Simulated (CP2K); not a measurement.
# PM3 run of C2H4OSi (SMILES [SiH3]C1=CO1), part 2 of 2

CP2K 2026.2. The steps go on from the part before.

### Step 3. The distorted shape at the same level

calc.inp

```
&GLOBAL
  PROJECT calc
  RUN_TYPE ENERGY_FORCE
  PRINT_LEVEL MEDIUM
&END

&FORCE_EVAL
  METHOD Quickstep
  &DFT
    # Quickstep
    &QS
      METHOD PM3
      EPS_DEFAULT 1.0E-10
      &SE
        &COULOMB
          CUTOFF [angstrom] 50
          RC_RANGE [angstrom] 0
        &END
        &EXCHANGE
          CUTOFF [angstrom] 50
          RC_RANGE [angstrom] 0
        &END
      &END
    &END
    &POISSON
      PERIODIC NONE
      POISSON_SOLVER ANALYTIC
    &END
    # SCF settings
    &SCF
      SCF_GUESS ATOMIC
      EPS_SCF 1.0E-06
      MAX_SCF 50
      &OT
        MINIMIZER DIIS
        PRECONDITIONER FULL_ALL
      &END
      &OUTER_SCF
        EPS_SCF 1.0E-06
        MAX_SCF 8
      &END
    &END
    # extra output
    &PRINT
      &MOMENTS
        PERIODIC F
        REFERENCE COM
        MAX_MOMENT 1
      &END
      &MO_CUBES
        NLUMO 1
        NHOMO -1
        WRITE_CUBE F
      &END
      &HIRSHFELD OFF
      &END
    &END
  &END
  &SUBSYS
    # vacuum box
    &CELL
      ABC 10.5 12.3 10.8
      PERIODIC NONE
    &END
    &COORD
      Si    -0.234417     1.274109    -0.380937
      C      0.157757    -0.411808     0.310561
      C      0.591847    -1.658167     0.563826
      O     -0.801579    -1.591211     0.588540
      H     -1.025348     1.149269    -1.836558
      H     -1.150786     1.853716     0.636142
      H      1.114579     2.000626    -0.539369
      H      1.329628    -2.316914     0.919788
    &END
    &TOPOLOGY
      &CENTER_COORDINATES
      &END
    &END
  &END
  &PRINT
    &FORCES ON
    &END
  &END
&END
```

Command:

```console
OMP_NUM_THREADS=1 cp2k.psmp calc.inp > calc.out
```

Standard output:

```text
CP2K| version string:                                       CP2K version 2026.2
 CP2K| Input file name                                                  calc.inp

 GLOBAL| Basis set file name                                           BASIS_SET
 GLOBAL| Potential file name                                           POTENTIAL
 GLOBAL| Coordinate file name                                      __STD_INPUT__
 GLOBAL| Method name                                                        CP2K
 GLOBAL| Project name                                                       calc
 GLOBAL| Run type                                                   ENERGY_FORCE
 GLOBAL| FFT library                                                       FFTW3
 GLOBAL| Diagonalization library                                       ScaLAPACK
 GLOBAL| Global print level                                               MEDIUM
 GLOBAL| Total number of message passing processes                             1
 GLOBAL| Number of threads for this process                                    1
 GLOBAL| CPU model name                                 Intel(R) Xeon(R) 6975P-C

 CELL| Volume [angstrom^3]:                                          1394.820000
 CELL| Vector a [angstrom]:      10.500     0.000     0.000   |a| =    10.500000
 CELL| Vector b [angstrom]:       0.000    12.300     0.000   |b| =    12.300000
 CELL| Vector c [angstrom]:       0.000     0.000    10.800   |c| =    10.800000
 CELL| Angle (b,c), alpha [degree]:                                    90.000000
 CELL| Angle (a,c), beta  [degree]:                                    90.000000
 CELL| Angle (a,b), gamma [degree]:                                    90.000000
 CELL| Numerically orthorhombic:                                             YES
 CELL| Periodicity                                                          NONE

 GENERATE|  Preliminary Number of Bonds generated:                             0
 GENERATE|  Achieved consistency in connectivity generation.

                                   2008 - 2015

 SEMIEMPIRICAL|                             Coulomb Integral cutoff/taper values
 SEMIEMPIRICAL| Cutoff [a.u.]                                             94.486
 SEMIEMPIRICAL| Taper  [a.u.]                                             94.486
 SEMIEMPIRICAL| Range  [a.u.]                                              0.000

 SEMIEMPIRICAL|                            Exchange Integral cutoff/taper values
 SEMIEMPIRICAL| Cutoff [a.u.]                                             94.486
 SEMIEMPIRICAL| Taper  [a.u.]                                             94.486
 SEMIEMPIRICAL| Range  [a.u.]                                              0.000

 ATOMIC KIND INFORMATION

  1. Atomic kind: Si                                    Number of atoms:       1

     Orbital Basis Set                                            Silicon_STO-6G

       Number of orbital shell sets:                                           2
       Number of orbital shells:                                               2
       Number of primitive Cartesian functions:                               12
       Number of Cartesian basis functions:                                    4
       Number of spherical basis functions:                                    4
       Norm type:                                                              2

     AE Potential information for                                        Silicon
       Gaussian exponent of the core charge distribution:               1.623245
       Electronic configuration (s p d ...):                       2   2   0   0

  2. Atomic kind: C                                     Number of atoms:       2

     Orbital Basis Set                                             Carbon_STO-6G

       Number of orbital shell sets:                                           2
       Number of orbital shells:                                               2
       Number of primitive Cartesian functions:                               12
       Number of Cartesian basis functions:                                    4
       Number of spherical basis functions:                                    4
       Norm type:                                                              2

     AE Potential information for                                         Carbon
       Gaussian exponent of the core charge distribution:               3.373250
       Electronic configuration (s p d ...):                       2   2   0   0

  3. Atomic kind: O                                     Number of atoms:       1

     Orbital Basis Set                                             Oxygen_STO-6G

       Number of orbital shell sets:                                           2
       Number of orbital shells:                                               2
       Number of primitive Cartesian functions:                               12
       Number of Cartesian basis functions:                                    4
       Number of spherical basis functions:                                    4
       Norm type:                                                              2

     AE Potential information for                                         Oxygen
       Gaussian exponent of the core charge distribution:               3.753049
       Electronic configuration (s p d ...):                       2   4   0   0

  4. Atomic kind: H                                     Number of atoms:       4

     Orbital Basis Set                                           Hydrogen_STO-6G

[... 90 lines left out ...]
  Step     Update method      Time    Convergence         Total energy    Change
[... 14 lines left out ...]
  Total energy [eV]:                                         -655.16301367491621
[... 2 lines left out ...]
  Heat of formation [kcal/mol]:                               181.29950669380440
[... 1 line left out ...]
  outer SCF iter =    1 RMS gradient =   0.25E-03 energy =        -24.0767987813

  ----------------------------------- OT ---------------------------------------
  Minimizer      : DIIS                : direct inversion
                                         in the iterative subspace
                                         using   7 DIIS vectors
                                         safer DIIS on
  Preconditioner : FULL_ALL            : diagonalization, state selective
  Precond_solver : DEFAULT
  stepsize       :    0.15000000                  energy_gap     :    0.08000000
  eps_taylor     :   0.10000E-15                  max_taylor     :             4
  ----------------------------------- OT ---------------------------------------

  Step     Update method      Time    Convergence         Total energy    Change
  ------------------------------------------------------------------------------
     1 OT DIIS     0.15E+00    0.0     0.00023533       -24.0768011196 -2.34E-06
     2 OT DIIS     0.15E+00    0.0     0.00018012       -24.0768027041 -1.58E-06
     3 OT SD       0.15E+00    0.0     0.00016170       -24.0768047616 -2.06E-06
[... 46 lines of this table left out ...]
    50 OT DIIS     0.15E+00    0.0     0.00000105       -24.2651203128 -4.05E-10

  Leaving inner SCF loop after reaching    50 steps.

  Core-core repulsion energy [eV]:                           1139.83894329964119
  Core Hamiltonian energy [eV]:                             -1025.14117918376519
  Two-electron integral energy [eV]:                        -1549.97053454668207
  Electronic energy [eV]:                                   -1800.12644645710634

  Total energy [eV]:                                         -660.28750315746504

  Atomic reference energy [eV]:                               663.02490375884088
  Heat of formation [kcal/mol]:                                63.12596250455661

  outer SCF iter =    2 RMS gradient =   0.11E-05 energy =        -24.2651203128

  ----------------------------------- OT ---------------------------------------
  Minimizer      : DIIS                : direct inversion
                                         in the iterative subspace
                                         using   7 DIIS vectors
                                         safer DIIS on
  Preconditioner : FULL_ALL            : diagonalization, state selective
  Precond_solver : DEFAULT
  stepsize       :    0.15000000                  energy_gap     :    0.08000000
  eps_taylor     :   0.10000E-15                  max_taylor     :             4
  ----------------------------------- OT ---------------------------------------

  Step     Update method      Time    Convergence         Total energy    Change
  ------------------------------------------------------------------------------
     1 OT DIIS     0.15E+00    0.0     0.00000093       -24.2651203129 -4.41E-11

  *** SCF run converged in     1 steps ***

  Core-core repulsion energy [eV]:                           1139.83894329964119
  Core Hamiltonian energy [eV]:                             -1025.14125261897766
  Two-electron integral energy [eV]:                        -1549.97038767865797
  Electronic energy [eV]:                                   -1800.12644645830665

  Total energy [eV]:                                         -660.28750315866546

  Atomic reference energy [eV]:                               663.02490375884088
  Heat of formation [kcal/mol]:                                63.12596247687240

  outer SCF iter =    3 RMS gradient =   0.93E-06 energy =        -24.2651203129
  outer SCF loop converged in   3 iterations or  101 steps

 POPULATION ANALYSIS

  # Atom   Element   Kind        Atomic population                    Net charge
       1      Si        1                 3.404945                      0.595055
       2      C         2                 4.245639                     -0.245639
       3      C         2                 3.984646                      0.015354
[... 4 lines of this table left out ...]
       8      H         4                 0.838991                      0.161009
 # Total charge                          22.000000                     -0.000000

 SE_DIPOLE| Dipole type                                             non-periodic
 SE_DIPOLE| Moment [a.u.]          -0.67800446      -0.50553152       0.19333224
 SE_DIPOLE| Moment [Debye]         -1.72331527      -1.28493283       0.49140148
 SE_DIPOLE| Derivative [a.u.]       0.00000000       0.00000000       0.00000000

 *** WARNING in qs_scf_post_se.F:140 :: Printing of MO cube files not ***
 *** implemented for Semi-Empirical method.                           ***

 ENERGY| Total FORCE_EVAL ( QS ) energy [hartree]            -24.265120312881329

 FORCES| Atomic forces [hartree/bohr]
 FORCES|   Atom     x               y               z               |f|
 FORCES|      1  7.91572103E-05 -2.73949803E-02 -2.15055536E-02   3.48278631E-02
 FORCES|      2 -6.03750085E-03 -3.87199082E-02 -1.51170753E-02   4.20024842E-02
 FORCES|      3 -1.75949898E-02  7.24153449E-02 -2.06415887E-04   7.45225366E-02
[... 5 lines of this table left out ...]
 FORCES| Sum    -4.78783679E-16 -4.71844785E-16 -9.71445147E-17
 FORCES| Total atomic force                                       6.79196857E-16

 MEMORY| Estimated peak process memory [MiB]                                 188

 -------------------------------------------------------------------------------
 ----                             MULTIGRID INFO                            ----
 -------------------------------------------------------------------------------
 total grid count     :          1806              cutoff [a.u.]            1.00

 -------------------------------------------------------------------------------
 -                                                                             -
 -                                T I M I N G                                  -
 -                                                                             -
 -------------------------------------------------------------------------------
 SUBROUTINE                       CALLS  ASD         SELF TIME        TOTAL TIME
                                MAXIMUM       AVERAGE  MAXIMUM  AVERAGE  MAXIMUM
 CP2K                                 1  1.0    0.003    0.003    0.571    0.571
 qs_forces                            1  2.0    0.000    0.000    0.564    0.564
 qs_energies                          1  3.0    0.000    0.000    0.562    0.562
 scf_env_do_scf                       1  4.0    0.000    0.000    0.560    0.560
 scf_env_do_scf_inner_loop          101  5.0    0.003    0.003    0.549    0.549
 qs_scf_new_mos                     101  6.0    0.000    0.000    0.502    0.502
 qs_scf_loop_do_ot                  101  7.0    0.000    0.000    0.502    0.502
 ot_scf_mini                        101  8.0    0.001    0.001    0.480    0.480
 dbcsr_multiply_generic            2257 11.3    0.026    0.026    0.436    0.436
 ot_mini                            101  9.0    0.000    0.000    0.332    0.332
 qs_ot_get_derivative               101 10.0    0.000    0.000    0.264    0.264
 make_m2s                          4514 12.3    0.014    0.014    0.220    0.220
 qs_ot_get_derivative_diag           77 11.0    0.001    0.001    0.153    0.153
 make_images                       4514 13.3    0.031    0.031    0.136    0.136
 qs_ot_get_p                        104  8.9    0.000    0.000    0.109    0.109
 -------------------------------------------------------------------------------

 -------------------------------------------------------------------------------
```

Wall time 1.4 s (1 thread of Intel Xeon 6975P-C (Granite Rapids), shared host); peak memory 0.18 GiB.

### Step 4. Results

This closing draws on all 2 parts.

At PM3:

```
                                                  quantity          value
                                 first shape: total energy   -24.27536 Eh
                                first shape: dipole moment         2.12 D
    first shape: heat of formation at this unrelaxed shape  56.7 kcal/mol
                     first shape: largest force on an atom     2.996 eV/Å
                             distorted shape: total energy   -24.26512 Eh
                            distorted shape: dipole moment         2.21 D
distorted shape: heat of formation at this unrelaxed shape  63.1 kcal/mol
                 distorted shape: largest force on an atom     3.832 eV/Å
                    energy change with the atoms displaced       0.279 eV
```

With the atoms displaced the energy rises by 0.28 eV (26.9 kJ/mol). The first shape isn't relaxed at this level, so the change isn't measured from a minimum. The largest force (first shape) is 3.00 eV/Å: the shape isn't a stationary point for this species at this level.
